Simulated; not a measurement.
# BaMn2Sb2: the cost of one run

Program: an electronic-structure code. Level of theory: DFT PBE, scalar-relativistic, plane waves, PAW. These are calculated values, not measurements.

These runs use a low cutoff (300 eV) and a coarse mesh on purpose, to show what cheap settings give: their numbers aren't properties of the material.

**1. Starting point**

Symmetry: I4/mmm, No. 139, tetragonal system. The conventional cell has a = 4.397 Å, b = 4.397 Å, c = 14.330 Å, α = 90.00°, β = 90.00°, γ = 90.00°. Around Ba (site symmetry 4/mmm) lie 8 Sb at 3.67 Å and 8 Mn at 4.20 Å. Mn (site symmetry -4m2) is surrounded by 4 Sb at 2.74 Å and 4 Mn at 3.11 Å. Sb (site symmetry 4mm) is surrounded by 4 Mn at 2.74 Å.

As a file:

```
CELL_PARAMETERS angstrom
-2.19850 2.19850 7.16500
2.19850 -2.19850 7.16500
2.19850 2.19850 -7.16500
ATOMIC_POSITIONS crystal
Ba 0.00000 0.00000 0.00000
Mn 0.75000 0.25000 0.50000
Mn 0.25000 0.75000 0.50000
Sb 0.36420 0.36420 0.00000
Sb 0.63580 0.63580 0.00000
```

The moments start at Mn 3.50 μB.

**2. First run, at the start cell**

Contents of input.yaml:

```yaml
crystal:
  lattice:
    - [-2.1985, 2.1985, 7.165]
    - [2.1985, -2.1985, 7.165]
    - [2.1985, 2.1985, -7.165]
  atoms:
    - { symbol: Ba, position: [0.0, 0.0, 0.0] }
    - { symbol: Mn, position: [0.75, 0.25, 0.5], spin: 3.5 }
    - { symbol: Mn, position: [0.25, 0.75, 0.5], spin: 3.5 }
    - { symbol: Sb, position: [0.3642, 0.3642, 0.0] }
    - { symbol: Sb, position: [0.6358, 0.6358, 0.0] }
basis:
  ecutwfc: 300
  ecutrho_ratio: 4
kpoints:
  mp_grid: { grid: [6, 6, 6] }
hamiltonian:
  xc: pbe
scf:
  occupations: { method: gaussian, width: 0.05 }
output:
  forces: true
  stress: true
  eigenvalues: true
  populations: true
magnetization:
  spin_polarized: true
relax:
  f_tol: 0.01
  max_steps: 60
  cell: { stress_tol: 0.04 }
```

Started as:

```sh
dft run input.yaml --threads 1 --pin off --max-ram 2560MiB --backend cpu --events-out ev --progress --plain --runs-dir out
```

What time and memory should one allow on 1 thread of Intel Xeon 6975P-C (Granite Rapids), shared host?

About 5.6 min, with a peak of 0.57 GiB.
